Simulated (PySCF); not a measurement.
# WNF: relaxation and vibrations of the singlet

Aim: relax WNF as a singlet from a hand-made linear geometry, check by its vibrations whether the end is a minimum, and collect its spectrum and constants.

The runs use PySCF 2.14.0; PBE0, basis W def2-TZVP with ECP60, N def2-TZVP, F def2-TZVP, scalar-relativistic core potentials, no spin–orbit coupling, density fitting.

### 1 Where the work starts

3 atoms, charge 0, spin multiplicity 1.

Bond lengths: W1–N2 1.800 Å, W1–F3 2.010 Å. Angles: N2–W1–F3 180.0°.

```xyz
3
charge 0 multiplicity 1
W     0.0000    0.0000    0.0000
N     0.0000    0.0000   -1.8000
F     0.0000    0.0000    2.0100
```

### 2 Finding the electronic state

One driver script runs all steps and calls PySCF; scf.py shows how it sets up the SCF of each step. The optimiser is the driver's own. After this first run the driver tries any further starts and a stability analysis.

Input file scf.py:

```python
from pyscf import gto, scf, dft
mol = gto.M(atom='''
W      0.000000     0.000000     0.000000
N      0.000000     0.000000    -1.800000
F      0.000000     0.000000     2.010000''',
    basis={'W': 'def2-TZVP', 'N': 'def2-TZVP', 'F': 'def2-TZVP'},
    ecp={'W': 'def2-TZVP'},
    charge=0, spin=0)
mf = dft.RKS(mol, xc='PBE0')
mf.grids.atom_grid = (50, 194)
aux = {'W': 'def2-universal-JKFIT', 'N': 'def2-universal-JKFIT', 'F': 'def2-universal-JKFIT'}
mf = mf.density_fit(auxbasis=aux)
mf.conv_tol = 1e-08
mf.diis_space = 10
mf.max_cycle = 60
mf.init_guess = 'minao'
mf.verbose = 4
mf.kernel()
```

Command:

```sh
OMP_NUM_THREADS=2 python axn.py task.json out
```

The log of the run, shortened:

```text
[... the frontier levels of the middle cycles are left out ...]
init E= -202.347764562148
  HOMO = -0.292131860585608  LUMO = -0.287677814229098  gap/eV = 0.12120
cycle= 1 E= -220.862082166253  delta_E= -18.5  |g|= 1.56  |ddm|= 7.93
cycle= 2 E= -211.912265322728  delta_E= 8.95  |g|= 5.58  |ddm|= 4.37
  HOMO = -0.212530936704348  LUMO = -0.192217762426465  gap/eV = 0.55275
cycle= 3 E= -221.343921511424  delta_E= -9.43  |g|= 0.579  |ddm|= 3.72
cycle= 4 E= -221.187142044793  delta_E= 0.157  |g|= 1.07  |ddm|= 0.894
cycle= 5 E= -221.421618087361  delta_E= -0.234  |g|= 0.0798  |ddm|= 0.552
cycle= 6 E= -221.422999808811  delta_E= -0.00138  |g|= 0.0261  |ddm|= 0.119
cycle= 7 E= -221.423103420135  delta_E= -0.000104  |g|= 0.00943  |ddm|= 0.023
cycle= 8 E= -221.423123068293  delta_E= -1.96e-05  |g|= 0.00134  |ddm|= 0.00543
cycle= 9 E= -221.423123484427  delta_E= -4.16e-07  |g|= 0.000159  |ddm|= 0.0014
cycle= 10 E= -221.423123518921  delta_E= -3.45e-08  |g|= 9.19e-05  |ddm|= 0.000843
cycle= 11 E= -221.42312356532  delta_E= -4.64e-08  |g|= 6.15e-05  |ddm|= 0.00149
cycle= 12 E= -221.42312360951  delta_E= -4.42e-08  |g|= 4.39e-05  |ddm|= 0.0016
cycle= 13 E= -221.423123650168  delta_E= -4.07e-08  |g|= 4.07e-05  |ddm|= 0.00141
cycle= 14 E= -221.423123844268  delta_E= -1.94e-07  |g|= 3.14e-05  |ddm|= 0.00777
cycle= 15 E= -221.423124055373  delta_E= -2.11e-07  |g|= 9.58e-05  |ddm|= 0.0168
cycle= 16 E= -221.42312405498  delta_E= 3.94e-10  |g|= 0.000131  |ddm|= 0.000371
cycle= 17 E= -221.423124066683  delta_E= -1.17e-08  |g|= 6.2e-05  |ddm|= 0.00448
cycle= 18 E= -221.423124067657  delta_E= -9.74e-10  |g|= 9.97e-06  |ddm|= 0.000377
  HOMO = -0.279889517573729  LUMO = -0.227271971563328  gap/eV = 1.43180
Extra cycle  E= -221.423124067281  delta_E= 3.76e-10  |g|= 4.22e-05  |ddm|= 3.16e-05
converged SCF energy = -221.423124067281
```

This step, with its further starts and checks, took 7 s on 2 threads, shared host.

Energies from each starting density:

```csv
start,energy (Eh)
the minimal-basis guess,-221.423124
a thermally smeared density,-221.423124
a smeared PBE density,-221.423124
```

No lower closed-shell solution turned up from the other starts or in the test of internal stability.

### 3 Linear start, singlet: relaxation

The program finds C∞v symmetry in the start, which this walk keeps. Threshold on the gradient: 0.0003 Eh/bohr, with a further test on the energy change.

scf.py, as its differences from that of step 2:

```diff
@@ -3,3 +3,3 @@
-W      0.000000     0.000000     0.000000
-N      0.000000     0.000000    -1.800000
-F      0.000000     0.000000     2.010000''',
+W      0.000000     0.000000    -0.059835
+N      0.000000     0.000000    -1.859835
+F      0.000000     0.000000     1.950165''',
@@ -16 +15,0 @@
-mf.init_guess = 'minao'
```

Steps of the walk:

```csv
step,energy (Eh),change (kJ/mol),largest symmetric gradient (Eh/bohr)
0,-221.423124,0.00,0.09357
1,-221.432081,-23.52,0.03834
2,-221.433116,-26.23,0.00882
3,-221.433179,-26.40,0.00063
4,-221.433180,-26.40,0.00001
```

The walk took 8.8 s.

It settles in C∞v symmetry, 26.4 kJ/mol below the start, after 4 steps: W–F 1.978 Å, W–N 1.702 Å; F–W–N 180.0°.

### 4 Vibrations and properties at this point

The point is checked on the finer grid, and tightened if its gradient asks for it. The Hessian and the dipole derivatives come from central differences of analytic gradients, with steps of 0.02 bohr.

scf.py, as its differences from that of step 3:

```diff
@@ -3,3 +3,3 @@
-W      0.000000     0.000000    -0.059835
-N      0.000000     0.000000    -1.859835
-F      0.000000     0.000000     1.950165''',
+W      0.000000     0.000000    -0.063314
+N      0.000000     0.000000    -1.765371
+F     -0.000000     0.000000     1.914225''',
@@ -10 +10 @@
-mf.grids.atom_grid = (50, 194)
+mf.grids.atom_grid = (75, 302)
@@ -13 +13 @@
-mf.conv_tol = 1e-08
+mf.conv_tol = 1e-10
```

This SCF starts from the last density.

SCF at the final geometry:

```text
init E= -221.433222334304
  HOMO = -0.269642854039738  LUMO = -0.224630397346899  gap/eV = 1.22485
cycle= 1 E= -221.433222334305  delta_E= -5.68e-14  |g|= 5.93e-07  |ddm|= 4.15e-07
  HOMO = -0.269642813236072  LUMO = -0.224630477670045  gap/eV = 1.22485
Extra cycle  E= -221.433222334304  delta_E= 7.96e-13  |g|= 2.14e-06  |ddm|= 1.53e-06
converged SCF energy = -221.433222334304
```

The whole step took 21 s.

Geometry: C∞v; W–F 1.978 Å, W–N 1.702 Å; F–W–N 180.0°.

Harmonic modes (main isotopes):

```json
{"symmetry": "π", "ω (cm⁻¹)": "282i", "IR (km/mol)": "32.1", "μ (u)": "17.81", "type": "bend"}
{"symmetry": "σ+", "ω (cm⁻¹)": "586", "IR (km/mol)": "155", "μ (u)": "20.71", "type": "stretch"}
{"symmetry": "σ+", "ω (cm⁻¹)": "1122", "IR (km/mol)": "55.8", "μ (u)": "14.84", "type": "stretch"}
```

2 modes are imaginary, the largest at 282i cm⁻¹: a saddle point, not a minimum.

Properties at this point:

```yaml
Dipole_moment: 0.40 D
Highest_occupied_level: -7.34 eV
Lowest_empty_level: -6.11 eV
Rotational_constants: 0.1479 cm⁻¹
Zero-point_energy_real_modes: 10.2 kJ/mol
Principal_polarisabilities: 49.2, 49.2, 58.4 bohr³
Atomisation_energy_without_zero-point_energy: 796 kJ/mol
Principal_traceless_quadrupole_moments_about_the_centre_of_mass: -15.42, 7.71, 7.71 D Å
```

Populations by atom (charges in e):

```csv
atom,Mulliken,Löwdin,polar tensor,Mayer order to W1
W1,0.85,0.80,1.25,–
N2,-0.35,-0.40,-0.53,2.94
F3,-0.49,-0.40,-0.72,0.75
```

Mulliken populations on W1 (outside its core potential): s 3.45, p 6.29, d 3.31, f 0.10.

### 5 Following the imaginary mode

The start is the last point, displaced along its most imaginary mode.

The program finds Cs symmetry in the start, which this walk keeps.

scf.py, as its differences from that of step 4:

```diff
@@ -3,3 +3,3 @@
-W      0.000000     0.000000    -0.063314
-N      0.000000     0.000000    -1.765371
-F     -0.000000     0.000000     1.914225''',
+W     -0.016914     0.001682    -0.063314
+N      0.119411    -0.011874    -1.765371
+F      0.075753    -0.007533     1.914225''',
@@ -10 +10 @@
-mf.grids.atom_grid = (75, 302)
+mf.grids.atom_grid = (50, 194)
@@ -13 +13 @@
-mf.conv_tol = 1e-10
+mf.conv_tol = 1e-08
```

The optimiser's trace:

```csv
step,energy (Eh),change (kJ/mol),largest symmetric gradient (Eh/bohr)
0,-221.434898,0.00,0.01273
1,-221.462571,-72.66,0.05809
2,-221.467018,-84.33,0.01847
3,-221.473799,-102.13,0.02452
4,-221.484516,-130.27,0.06178
5,-221.505359,-185.00,0.06778
6,-221.528526,-245.82,0.07260
7,-221.531501,-253.63,0.05614
8,-221.534289,-260.95,0.01344
9,-221.535026,-262.89,0.00586
10,-221.535079,-263.03,0.00119
11,-221.535081,-263.03,0.00007
```

The walk took 36 s.

Positions (Å) and forces (eV/Å) along the way:

```
step 0
W   -0.017   0.002  -0.063  -0.655   0.066  -0.292
N    0.119  -0.012  -1.765   0.336  -0.034   0.504
F    0.076  -0.008   1.914   0.319  -0.032  -0.212
step 1
W   -0.077   0.008  -0.065  -0.423   0.045  -2.987
N    0.151  -0.015  -1.748   0.046  -0.006   2.462
F    0.104  -0.010   1.899   0.377  -0.039   0.525
step 6
W   -0.591   0.059  -0.029  -1.585   0.181  -3.734
N    0.447  -0.044  -1.343  -0.441   0.044   1.528
F    0.323  -0.032   1.457   2.026  -0.226   2.206
step 11
W   -0.651   0.065  -0.068   0.002   0.020  -0.002
N    0.462  -0.046  -1.279  -0.001   0.003   0.003
F    0.367  -0.036   1.433   0.000  -0.024  -0.001
```

After 11 steps and 263.0 kJ/mol it ends at Cs: W–F 1.817 Å, W–N 1.648 Å; F–W–N 103.0°.

### 6 Vibrations and properties at this point

As before: finer grid, then central differences.

scf.py, as its differences from that of step 5:

```diff
@@ -3,3 +3,3 @@
-W     -0.016914     0.001682    -0.063314
-N      0.119411    -0.011874    -1.765371
-F      0.075753    -0.007533     1.914225''',
+W     -0.160923     0.016001    -0.053343
+N      0.951987    -0.094661    -1.263922
+F      0.856845    -0.085201     1.447877''',
@@ -10 +10 @@
-mf.grids.atom_grid = (50, 194)
+mf.grids.atom_grid = (75, 302)
@@ -13 +13 @@
-mf.conv_tol = 1e-08
+mf.conv_tol = 1e-10
```

SCF at the final geometry:

```text
init E= -221.535136281834
  HOMO = -0.234161577660167  LUMO = -0.135622395583803  gap/eV = 2.68139
cycle= 1 E= -221.535136281794  delta_E= 3.99e-11  |g|= 1.65e-05  |ddm|= 1.2e-05
  HOMO = -0.23416349130925  LUMO = -0.135624433366501  gap/eV = 2.68138
cycle= 2 E= -221.535136281432  delta_E= 3.62e-10  |g|= 4.67e-05  |ddm|= 3.49e-05
  HOMO = -0.234161844316347  LUMO = -0.135622522434211  gap/eV = 2.68139
cycle= 3 E= -221.535136281819  delta_E= -3.87e-10  |g|= 1.09e-05  |ddm|= 2.95e-05
  HOMO = -0.234161984102816  LUMO = -0.135622769940665  gap/eV = 2.68139
cycle= 4 E= -221.535136281842  delta_E= -2.36e-11  |g|= 2.65e-07  |ddm|= 5.42e-06
  HOMO = -0.234162046879472  LUMO = -0.135622855782724  gap/eV = 2.68139
Extra cycle  E= -221.535136281841  delta_E= 8.53e-13  |g|= 3.64e-07  |ddm|= 7.2e-07
converged SCF energy = -221.535136281841
```

The whole step took 34 s on 2 threads, shared host.

Geometry: Cs; W–F 1.817 Å, W–N 1.648 Å; F–W–N 103.0°.

Modes, for the most abundant isotopes:

```csv
symmetry,ω (cm⁻¹),IR (km/mol),type
a',323,3.5,bend
a',732,99.5,stretch
a',1187,58.9,stretch
```

All wavenumbers are real: a minimum.

Constants and moments:

| Item | Value |
| --- | --- |
| Dipole moment | 3.49 D |
| Highest occupied level | -6.37 eV |
| Lowest empty level | -3.69 eV |
| Rotational constants | 0.5693, 0.2601, 0.1785 cm⁻¹ |
| Zero-point energy | 13.4 kJ/mol |
| Principal polarisabilities | 53.6, 64.6, 65.1 bohr³ |
| Atomisation energy without zero-point energy | 1064 kJ/mol |
| Principal traceless quadrupole moments about the centre of mass | -3.45, -0.54, 3.98 D Å |
| Entropy at 298.15 K and 1 bar | 281.5 J/(mol K) |
| Heat capacity Cp at 298.15 K | 44.2 J/(mol K) |
| Enthalpy at 298.15 K above 0 K | 11.26 kJ/mol |
| Rotational symmetry number | 1 |

Populations by atom (charges in e):

```tsv
atom	Mulliken	Löwdin	polar tensor	Mayer order to W1
W1	0.65	0.46	1.10	–
N2	-0.33	-0.30	-0.54	3.00
F3	-0.31	-0.17	-0.56	1.10
```

Outer orbital energies (eV). occupied: -20.39, -14.32, -13.50, -13.29, -9.56, -9.47, -9.12, -6.37; empty: -3.69, -3.40, -1.60, -0.70.

Mulliken populations on W1 (outside its core potential): s 3.26, p 6.22, d 3.78, f 0.09.

### 7 The broken-symmetry singlet

A stability analysis found the closed shell of the lowest minimum unstable towards spin polarisation, so the unrestricted solution is followed.

The program finds Cs symmetry in the start, which may break.

scf.py, as its differences from that of step 6:

```diff
@@ -3,3 +3,3 @@
-W     -0.160923     0.016001    -0.053343
-N      0.951987    -0.094661    -1.263922
-F      0.856845    -0.085201     1.447877''',
+W     -0.160957     0.016005    -0.053325
+N      0.951952    -0.094658    -1.263904
+F      0.856810    -0.085197     1.447895''',
@@ -9,2 +9,2 @@
-mf = dft.RKS(mol, xc='PBE0')
-mf.grids.atom_grid = (75, 302)
+mf = dft.UKS(mol, xc='PBE0')
+mf.grids.atom_grid = (50, 194)
@@ -13 +13 @@
-mf.conv_tol = 1e-10
+mf.conv_tol = 1e-08
```

Energy and gradient, step by step:

```csv
step,energy (Eh),change (kJ/mol),largest gradient (Eh/bohr)
0,-221.535251,0.00,0.00288
1,-221.535292,-0.11,0.00071
2,-221.535296,-0.12,0.00003
```

The walk took 8.1 s.

It settles in Cs symmetry, 0.1 kJ/mol below the start, after 2 steps: W–F 1.822 Å, W–N 1.649 Å; F–W–N 104.0°.

### 8 Vibrations and properties at this point

The same treatment as at the point before.

scf.py, as its differences from that of step 7:

```diff
@@ -3,3 +3,3 @@
-W     -0.160957     0.016005    -0.053325
-N      0.951952    -0.094658    -1.263904
-F      0.856810    -0.085197     1.447895''',
+W     -0.159481     0.015858    -0.053826
+N      0.943325    -0.093800    -1.274465
+F      0.848873    -0.084408     1.460528''',
@@ -10 +10 @@
-mf.grids.atom_grid = (50, 194)
+mf.grids.atom_grid = (75, 302)
@@ -13 +13 @@
-mf.conv_tol = 1e-08
+mf.conv_tol = 1e-10
```

Log of the central SCF (cycles and frontier levels):

```text
init E= -221.53535329791
[... the frontier-level lines of each cycle are left out ...]
cycle= 1 E= -221.535353297987  delta_E= -7.77e-11  |g|= 2.81e-06  |ddm|= 2.44e-05
Extra cycle  E= -221.535353298041  delta_E= -5.35e-11  |g|= 5.76e-06  |ddm|= 2.24e-05
converged SCF energy = -221.535353298041  <S^2> = 0.17688457  2S+1 = 1.3067281
```

The whole step took 56 s.

Geometry: Cs; W–F 1.822 Å, W–N 1.649 Å; F–W–N 104.0°.

Modes, for the most abundant isotopes:

```csv
symmetry,ω (cm⁻¹),IR (km/mol),μ (u)
a',283,26.6,16.71
a',706,39.2,20.92
a',1184,59.5,15.00
```

No imaginary mode, so this is a minimum.

Constants and moments:

- Dipole moment: 3.29 D
- Highest occupied level: -6.29 eV
- Lowest empty level: -3.82 eV
- Rotational constants: 0.5787, 0.2562, 0.1776 cm⁻¹
- Zero-point energy: 13.0 kJ/mol
- Principal polarisabilities: 58.5, 62.1, 79.7 bohr³
- Atomisation energy without zero-point energy: 1064 kJ/mol
- Principal traceless quadrupole moments about the centre of mass: -3.47, 0.40, 3.07 D Å
- Entropy at 298.15 K and 1 bar: 282.6 J/(mol K)
- Heat capacity Cp at 298.15 K: 44.7 J/(mol K)
- Enthalpy at 298.15 K above 0 K: 11.41 kJ/mol
- Rotational symmetry number: 1
- Spin squared ⟨S²⟩: 0.177

Charges (e) and bond orders:

```json
{"atom": "W1", "Mulliken": "0.66", "Löwdin": "0.47", "polar tensor": "1.00", "spin (Mulliken)": "0.01", "Mayer order to W1": "–"}
{"atom": "N2", "Mulliken": "-0.34", "Löwdin": "-0.30", "polar tensor": "-0.63", "spin (Mulliken)": "-0.02", "Mayer order to W1": "2.99"}
{"atom": "F3", "Mulliken": "-0.32", "Löwdin": "-0.17", "polar tensor": "-0.37", "spin (Mulliken)": "0.01", "Mayer order to W1": "1.09"}
```

Mulliken populations on W1 (outside its core potential): s 3.24, p 6.24, d 3.78, f 0.09.

### 9 All stationary points

| spin | group | bonds | imaginary modes (cm⁻¹) | ΔE (kJ/mol) | with zero-point energy |
| --- | --- | --- | --- | --- | --- |
| broken-symmetry (Ms = 0) | Cs | W–F 1.822 Å, W–N 1.649 Å | none | 0.0 | 0.0 |
| singlet | Cs | W–F 1.817 Å, W–N 1.648 Å | none | 0.6 | 1.0 |
| singlet | C∞v | W–F 1.978 Å, W–N 1.702 Å | 282i, 282i | 268.1 | – |

### 10 Real-space pictures of the lowest minimum

The plane holds W1 at (0.00, 0.00), N2 at (1.65, 0.00), F3 at (-0.44, 1.77) Å. Columns run from x = -2.55 to 4.05 Å, rows from y = 4.05 (top) to -1.95 Å, in steps of 0.3 Å. Electrons inside core potentials are absent.

Density (cut at 5 e/Å³):

Ten steps from '0' (0.000 e/Å³) to '9' (5.000 e/Å³), finer at the low end (step k begins (100^(k/10) - 1)/99 of the way up):
```
00000000000000000000000
00000000000000000000000
00000000000000000000000
00000000000000000000000
00000122210000000000000
00001345532000000000000
00013589863100000000000
00014799974200000000000
00014799984210000000000
00013699964221111000000
00012467754333332100000
00012357876555654210000
00012469999778876320000
00012589229889997421000
00012589229889997421000
00012469999778876320000
00011346886556654210000
00001223443333332100000
00001111111122111000000
00000011100000000000000
00000000000000000000000
```

ELF (0 where the density is under 0.005 e/Å³):

Ten even steps from '0' (0.00) to '9' (0.94):
```
00000000000000000000000
00000000000000000000000
00000000000000000000000
00000011110000000000000
00001245432000000000000
00013678864100000000000
00136899986200000000000
00147981896100000000000
00137986785100012100000
00025888873012344420000
00002466421146677652000
00000113554378899874000
00000258998478799986200
01111489008573849996200
02222488008573849996200
03332368998478789985200
04443236885378888863000
05554211211267776541000
04666421000145544310000
00677642000123222100000
00067654211111110000000
```

Spin density:

Ten even steps from '0' (-0.07 e/Å³) to '9' (0.27 e/Å³):
```
22222222222222222222222
22222222222222222222222
22222222222222222222222
22222222222222222222222
22222222222222222222222
22222222222222222222222
22222222222222222222222
22222222222222222222222
22222221112222222222222
22222211112222211222222
22222211222222111122222
22122222453221111112222
11112213895221001122222
11111210224212111222222
11111121210111032222222
11111125631221222222222
11111113542211122222222
11111101222111122222222
11111111111111112222222
11111111111111112222222
11111111111111112222222
```

Values on the line from W1 (at 0) through N2 (at 1.649 Å):

```csv
distance (Å),density (e/Å³),ELF,electrostatic potential (V),spin density (e/Å³)
0.74,2.77,0.513,49.1,-0.00723
0.91,2.2,0.522,30.4,-0.00432
1.07,2.64,0.745,32.1,-0.00215
1.24,3.66,0.67,62.2,-0.000229
1.40,6.41,0.1,167,0.00576
1.57,164,0.998,831,0.00864
1.81,22.8,0.57,315,0.0134
1.98,4.19,0.389,94.7,0.018
2.14,2.47,0.9,34.3,0.0119
2.31,1.28,0.937,12.2,0.00665
2.47,0.619,0.934,3.65,0.00345
2.64,0.292,0.916,0.278,0.00177
```

Making the fields took 0.7 s on 2 threads, shared host.

### 11 Results

| quantity | value |
| --- | --- |
| minimum | broken-symmetry (Ms = 0), Cs |
| geometry | W–F 1.822 Å, W–N 1.649 Å; F–W–N 104.0° |
| wavenumbers (cm⁻¹) | 283 (a'), 706 (a'), 1184 (a') |
| dipole moment | 3.29 D |
| highest occupied, lowest empty level (either spin) | -6.29, -3.82 eV |
| polar-tensor charge of W1 | +1.00 e |
| zero-point energy | 13.0 kJ/mol |
| entropy at 298.15 K | 282.6 J/(mol K) |
| atomisation energy (no zero-point energy) | 1064 kJ/mol |
| ⟨S²⟩ | 0.177 |

In words: From C∞v at the start the molecule goes to a Cs minimum, after a first stop at a second-order saddle point 268.1 kJ/mol higher, from which it was pushed off along an imaginary mode. In the infrared the band at 1184 cm⁻¹ (a', stretch) leads. Other starts or spin states, not run here, may lie lower. A two-component treatment could change these values noticeably.

The search up to here took 2.9 min.
